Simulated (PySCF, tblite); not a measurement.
# C5H11AsB radical: geometry, infrared bands and EPR parameters

Wanted: the infrared bands and EPR parameters of C5H11AsB radical (`[CH2]C[AsH]BC(=C)C`), by calculation.

The runs use tblite 0.8.0 and PySCF 2.14.0, with density-fitted response routines of our own; the level of theory stands in each step. All values are computed, except where a source is named. Atoms are numbered from 0 throughout.

## 1. The starting structure

18 atoms, charge 0, multiplicity 2; geometry from: force field or distance geometry start.

Bonds of the start (Å): C0–C1 1.55, C1–As2 1.96, As2–B3 2.04, B3–C4 1.58, C4–C5 1.34, C4–C6 1.50, C0–H7 1.11, C0–H8 1.13, C1–H9 1.10, C1–H10 1.10, As2–H11 1.55, B3–H12 1.17, C5–H13 1.11, C5–H14 1.08, C6–H15 1.09, C6–H16 1.10, C6–H17 1.13.

## 2. Relaxing the molecule with GFN2-xTB

The job: settings as JSON, then the geometry in Å.

```
{"job": {"kind": "relax", "xc": "GFN2-xTB", "basis": "xTB"}, "charge": 0, "multiplicity": 2}
C      3.609100    -0.020900     0.391900
C      2.563400     0.004900    -0.750300
As     1.009800    -1.119200    -0.324900
B     -0.363300     0.094800     0.580400
C     -1.909800    -0.042900     0.296000
C     -2.527300    -1.217800     0.462800
C     -2.659300     1.158400    -0.192400
H      4.429000     0.646600     0.060700
H      3.159000     0.400500     1.338700
H      2.188500     1.033800    -0.886200
H      3.051000    -0.344500    -1.672700
H      1.372700    -2.361800     0.525600
H     -0.053800     0.738400     1.508800
H     -1.865000    -2.032000     0.818200
H     -3.581900    -1.355600     0.277900
H     -2.013100     1.713300    -0.875700
H     -3.656100     0.906200    -0.590700
H     -2.761700     1.804100     0.724700
```

The run is started by

```sh
OMP_NUM_THREADS=1 python probes_run.py task.json out
```

One launch serves the whole session: the jobs run in the order shown.

**Question.** This job is followed by: GFN2-xTB harmonic vibrations, gas phase; UKS B3LYP, def2-TZVP-core on As, pcH-1 on B C H, non-relativistic, mean-field spin-orbit, GIAO. Predict these results of the whole session: strongest single infrared mode (GFN2-xTB); zero-point energy (GFN2-xTB); g(iso) (B3LYP); ⟨S²⟩; largest a(iso); surface potential, least and greatest.

**Answer**, as computed:

```
                                 quantity                  value
strongest single infrared mode (GFN2-xTB)  1846 cm⁻¹, 816 km/mol
             zero-point energy (GFN2-xTB)          86.4 kcal/mol
                           g(iso) (B3LYP)                2.03378
                                     ⟨S²⟩     0.756 (exact 0.75)
                           largest a(iso)  75As on As2, 37.6 MHz
    surface potential, least and greatest     -0.57 V and 0.85 V
```

The optimisation took 213 steps and gained 2.065 eV; among the close pairs (by a distance rule), C1–As2 changed most, from 1.964 to 3.133 Å. The lowest mode is slightly imaginary (14i cm⁻¹), a soft motion within the noise of the Hessian, so the minimum is not strictly shown. The strongest single mode, at 1846 cm⁻¹, moves mainly H11. Unscaled tight-binding wavenumbers are off by several per cent, some by more. Its intensities can rank the bands wrongly. The structure rearranged or came apart on optimisation; the results belong to the end geometry, not to the formula as drawn. Most of the unpaired spin sits on As2 (0.80 e). The isotropic g lies 31.5 ppt above the free-electron value. The hyperfine terms hold no scalar relativity, which the heavier nuclei need.

Wall times with 18 atoms in the input: PySCF, 5 min, on one thread of Arm Neoverse V2. Each time covers all that its run computed. The hosts were shared, so the times are rough.
